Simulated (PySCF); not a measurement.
# C₇H₁₀O: a tour of settings, part 2 of 2

PySCF 2.14.0. Atoms count from 0.

### Step 6. TDDFT and polarisability: CAM-B3LYP/pcSseg-1

What the job is given:

```
{"job": {"kind": "uv", "xc": "CAM-B3LYP", "basis": "pcSseg-1", "nstates": 6, "ntriplets": 0, "tda": false}, "charge": 0, "multiplicity": 1}
C     -0.227784     3.037661    -0.344844
C      0.108308     1.889304    -0.234021
C      0.580950     0.566699    -0.059707
C      2.055556     0.439027     0.211958
C     -0.231701    -0.497634    -0.132613
C      0.261045    -1.893969     0.089289
C     -1.703566    -0.369035    -0.429552
O     -2.510679    -0.929098     0.588188
H     -0.543744     4.032411    -0.450212
H      2.227160    -0.016077     1.187511
H      2.532561     1.415553     0.195019
H      2.524497    -0.195007    -0.539541
H      0.865100    -2.226711    -0.755629
H     -0.584405    -2.568231     0.199487
H      0.881121    -1.956440     0.982735
H     -1.967281     0.683235    -0.600854
H     -1.948840    -0.941894    -1.330240
H     -2.327057    -0.463475     1.411368
```

With the program's defaults for keys left out, this is: TDDFT CAM-B3LYP/pcSseg-1, vertical, gas phase, core orbitals frozen in the response.

The log of the run:

```text
coarse grid: 14888 points
cycle   1  E = -347.5045899729  dE =  1.253e+00  |g| = 6.760e-01  |ddm| = 4.022e+00
cycle   2  E = -347.4964542360  dE =  8.136e-03  |g| = 7.624e-01  |ddm| = 1.178e+00
cycle   3  E = -347.5944204167  dE = -9.797e-02  |g| = 8.154e-02  |ddm| = 5.915e-01
cycle   4  E = -347.5955906815  dE = -1.170e-03  |g| = 3.379e-02  |ddm| = 1.076e-01
cycle   5  E = -347.5958164771  dE = -2.258e-04  |g| = 1.733e-02  |ddm| = 4.261e-02
cycle   6  E = -347.5958849297  dE = -6.845e-05  |g| = 3.477e-03  |ddm| = 1.537e-02
cycle   7  E = -347.5958878087  dE = -2.879e-06  |g| = 7.338e-04  |ddm| = 3.414e-03
final grid: 143384 points
cycle   8  E = -347.6753325859  dE = -4.026e-05  |g| = 4.237e-03  |ddm| = 3.987e-02
cycle   9  E = -347.6753337042  dE = -1.118e-06  |g| = 3.766e-03  |ddm| = 8.335e-03
cycle  10  E = -347.6753369775  dE = -3.273e-06  |g| = 5.946e-04  |ddm| = 3.244e-03
cycle  11  E = -347.6753370449  dE = -6.740e-08  |g| = 2.141e-04  |ddm| = 6.464e-04
cycle  12  E = -347.6753370548  dE = -9.873e-09  |g| = 5.711e-05  |ddm| = 2.487e-04
cycle  13  E = -347.6753370556  dE = -7.459e-10  |g| = 2.032e-05  |ddm| = 7.128e-05
converged SCF energy = -347.6753370556

Static polarisability (au): isotropic 79.101, principal 50.976 75.495 110.831

Singlet excitations
state   eV       nm        f      main configurations
  1   5.5329    224.1   0.29387   H->L 0.78, H-1->L 0.11
  2   5.6905    217.9   0.06380   H-1->L 0.67, H-2->L 0.13, H->L 0.12
  3   6.2316    199.0   0.00059   H->L+2 0.60, H->L+1 0.20
  4   6.5748    188.6   0.00803   H-2->L 0.75, H-1->L 0.14
  5   7.1693    172.9   0.03550   H->L+1 0.61, H->L+2 0.20
  6   7.3834    167.9   0.17116   H-3->L 0.43, H->L+1 0.12, H-1->L+2 0.09
```

It took 19 s on 1 thread of AMD EPYC 9R45, shared host; peak memory 0.95 GiB.

The orbitals next to the gap, with their largest atomic shares:

```
orbital      eV                        atoms
 HOMO−3  -10.62    C1 38 %, C0 25 %, C2 16 %
 HOMO−2   -9.70    O7 38 %, C0 23 %, C1 21 %
 HOMO−1   -9.11    O7 29 %, C0 27 %, C1 20 %
   HOMO   -7.86    C4 28 %, C0 25 %, C2 22 %
   LUMO    0.39    C4 32 %, C2 20 %, C0 20 %
 LUMO+1    2.11  H14 12 %, H9 12 %, H17 11 %
 LUMO+2    2.51   C0 32 %, C1 27 %, H17 14 %
```

With each of the 6 states as a Gaussian band of 0.4 eV half-width at 1/e, the curve within the window shown has maxima at 223 nm (ε 14,000), 168 nm (ε 8,100) L/(mol cm). Beyond the last state computed it falls off for lack of states. The curve at chosen wavelengths:

nm, ε (L/mol/cm) and a bar:
```
      161       4224 ########
      165       7123 ###############
      168       8055 #################
      172       6988 ##############
      175       5173 ##########
      179       2844 #####
      182       1669 ##
      186        851 #
      189        598 
      193        549 
      197        875 #
      200       1521 ##
      204       3156 ######
      207       5018 ##########
      211       8107 #################
      214      10490 ######################
      218      13022 ############################
      222      14145 ##############################
      225      13893 #############################
      229      12306 ##########################
      232      10508 ######################
      236       7848 ################
      239       5962 ############
      243       3861 #######
      246       2661 #####
      250       1531 ##
```

Leading natural transition orbitals of singlet state 1: the hole lies on C0 31 %; C1, C4 about 18 % each; C2 12 %; the particle on C0, C4 about 22 % each; C1, C2 about 15 % each; H8 7 %.

Further results of this job:

```
           property  computed
  dipole moment (D)      1.47
polarisability (Å³)     11.72
 HOMO–LUMO gap (eV)      8.25
      −ε(HOMO) (eV)      7.86
```

Orbitals, density, ELF and potential are computed afterwards from the orbital file.

Frontier orbitals at CAM-B3LYP/pcSseg-1, with the share of their density that lies nearest to each atom:

```
orbital  energy (eV)                              lies on
   HOMO        -7.86  C0, C2, C4 about 23 % each; C1 10 %
   LUMO         0.39            C4 28 %; C2 20 %; C0 15 %
```

ELF in a plane through or near 11 of the atoms.

Ten even steps from '0' (0.00) to '9' (1.00):
```
0000000000000000000000000000
0000000000000000000000000000
0000000000000000000000000000
0000032000000320012100000000
0000699522101981024310000000
0003999966403997345530000000
0002999757711996464430000000
0000387338750162152210000000
0000146784363179820000000000
0000146882495611611566100000
0000012333638533968999600000
0000000000374547836999500000
0000001798657303424564000000
0000008999535401564100000000
0000007998668600121000000000
0000000342256400000000000000
0000000000012100000000000000
0000000000000000000000000000
0000000000000000000000000000
0000000000000000000000000000
```
The map spans 12.3 Å across and 9.9 Å up, centred on the molecule. Atoms in the plane (x, y in Å): C0 (-2.7, 1.4), C1 (-1.8, 0.6), C2 (-0.7, -0.3), C3 (-1.2, -1.7), C4 (0.5, 0.0), C5 (1.6, -1.0), C6 (1.0, 1.5), H8 (-3.5, 2.1), H10 (-2.3, -1.8), H13 (2.6, -0.5), H15 (0.1, 2.1).

log10 of the density (e/Å³) in the same plane.

Ten even steps from ' ' (-4.0) to '@' (1.5):
```
                                                        
                                                        
          ............  ................                
      ..::----------::::::--------====--::..            
    ..::--==++======----====++++++++++==--::            
    ..--==**##****++++==++**##********++==--..          
    ..--++########****++++**##########**++--::          
    ..--==**##@@%%####**++++####%%##**++==--..          
    ..::--++**####@@@@##****######**++====--::          
      ::--==++**##############%%##**++++++==--..        
      ..::--==++++**####@@##############**++--..        
        ..::--==++++**######**####%%####**++--..        
          ::--++****######**++**##%%##**++==--..        
          ::==++######@@##**==++******++==--::          
          ::--++****######**====++++++==--::..          
          ..::--====++++++++------------::..            
            ..::----========--::::::::....              
                ..::::::::::....                        
                    ........                            
                                                        
```
The map spans 12.3 Å across and 9.9 Å up, centred on the molecule. Atoms in the plane (x, y in Å): C0 (-2.7, 1.4), C1 (-1.8, 0.6), C2 (-0.7, -0.3), C3 (-1.2, -1.7), C4 (0.5, 0.0), C5 (1.6, -1.0), C6 (1.0, 1.5), H8 (-3.5, 2.1), H10 (-2.3, -1.8), H13 (2.6, -0.5), H15 (0.1, 2.1).

On the surface of density 0.002 e/bohr³ the electrostatic potential runs from -1.62 V near O7 to 1.78 V near H17.

### Step 7. Results

What follows sums up all 2 parts.

| quantity | value |
| --- | --- |
| largest coupling of the table (PBE0/IGLO-II) | ¹J(C,H) C0–H8, 240.7 Hz |
| lowest singlet (CAM-B3LYP/pcSseg-1) | 5.53 eV (224 nm), f = 0.294 |
| surface potential, least and greatest | -1.62 V and 1.78 V |
| property runs in this session | 5, of which 3 failed and 0 gave unsound results |

In words: Single values in the summary come from the first run of each kind that ended normally (PBE0/IGLO-II; CAM-B3LYP/pcSseg-1), which need not be the best level. In the run at PBE0/IGLO-II, the largest coupling of the table is C0–H8, 240.7 Hz, of which the Fermi-contact term gives 241.9 Hz. Couplings across rotatable bonds belong to this one conformer; where others are populated, the observed values are averages. The first singlet state (HOMO→LUMO 0.78, HOMO−1→LUMO 0.11) lies at 5.53 eV and is bright.
